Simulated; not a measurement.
# KZr2Cl8: the cost of one run

Method: DFT PBE+D3(BJ), scalar-relativistic, plane waves, PAW.

3 further runs of the same task are left out: 3 set aside as unsound or not needed.

### 1 The structure to begin with

The structure is monoclinic, space group P2/c (No. 13). The conventional cell has a = 6.363 Å, b = 7.418 Å, c = 6.234 Å, α = 90.00°, β = 109.02°, γ = 90.00°. Zr (site symmetry 2) is surrounded by 6 Cl at 2.33 to 2.68 Å. Around Cl (site symmetry 1) lie 2 Zr at 2.50 to 2.68 Å. Cl (site symmetry 1) is surrounded by 1 Zr at 2.33 Å.

As a file:

```cif
data_structure
_symmetry_space_group_name_H-M 'P 1'
_symmetry_Int_Tables_number 1
_cell_length_a 6.3631
_cell_length_b 7.4181
_cell_length_c 6.2336
_cell_angle_alpha 90.000
_cell_angle_beta 109.021
_cell_angle_gamma 90.000
_cell_volume 278.17
loop_
_atom_site_label
_atom_site_type_symbol
_atom_site_fract_x
_atom_site_fract_y
_atom_site_fract_z
_atom_site_occupancy
Zr1 Zr 0.00000 0.16560 0.25000 1
Zr2 Zr 0.00000 0.83440 0.75000 1
Cl1 Cl 0.22841 0.10854 0.99724 1
Cl2 Cl 0.77159 0.10854 0.50276 1
Cl3 Cl 0.77159 0.89146 0.00276 1
Cl4 Cl 0.22841 0.89146 0.49724 1
Cl5 Cl 0.74359 0.36515 0.01782 1
Cl6 Cl 0.25641 0.36515 0.48218 1
Cl7 Cl 0.25641 0.63485 0.98218 1
Cl8 Cl 0.74359 0.63485 0.51782 1
```

It is the result of an earlier relaxation at this level (volume 27.82 Å³/atom; gap on the mesh: 3.58 eV).

Its energy, with the smearing taken to zero, is -17023.7542 eV for the 10-atom cell on a 4×4×4 mesh; differences below count from it.

### 2 Next: 1 K put on empty site 1 in one host cell

The empty site lies 2.59 Å from the nearest host atom; the cell of 1 host cell is widened for the start only if the site is tight.

The cell holds 2 Zr, 8 Cl, 1 K: a = 6.682 Å, b = 7.790 Å, c = 6.546 Å, α = 90.00°, β = 109.02°, γ = 90.00°.

### 3 Quick check of gap, pressure and forces

input.yaml reads:

```yaml
crystal:
  lattice:
    - [6.6823352006, 0.0, 0.0208004096]
    - [0.0, 7.7903478575, 0.0]
    - [-2.1528434324, 0.0, 6.1822147399]
  atoms:
    - { symbol: Zr, position: [0.0, 0.1656004538, 0.25] }
    - { symbol: Zr, position: [0.0, 0.8343995462, 0.75] }
    - { symbol: Cl, position: [0.2284113728, 0.1085416133, 0.9972373467] }
    - { symbol: Cl, position: [0.7715886272, 0.1085416133, 0.5027626533] }
    - { symbol: Cl, position: [0.7715886272, 0.8914583867, 0.0027626533] }
    - { symbol: Cl, position: [0.2284113728, 0.8914583867, 0.4972373467] }
    - { symbol: Cl, position: [0.7435869732, 0.3651500242, 0.0178174037] }
    - { symbol: Cl, position: [0.2564130268, 0.3651500242, 0.4821825963] }
    - { symbol: Cl, position: [0.2564130268, 0.6348499758, 0.9821825963] }
    - { symbol: Cl, position: [0.7435869732, 0.6348499758, 0.5178174037] }
    - { symbol: K, position: [0.0, 0.3666666667, 0.75] }
basis:
  ecutwfc: 420
kpoints:
  mp_grid: { grid: [4, 4, 4] }
hamiltonian:
  xc: pbe
  dispersion: d3bj
scf:
  occupations: { method: gaussian, width: 0.1 }
output:
  forces: true
  stress: true
  eigenvalues: true
```

Command:

```bash
> dft run input.yaml --threads 2 --pin off --max-ram 5120MiB --backend cpu --events-out ev --progress --plain --runs-dir out
```

Q: Estimate wall time and peak memory on 2 threads of Arm Neoverse V1, shared host.

About 31 s, with a peak of 0.75 GiB.
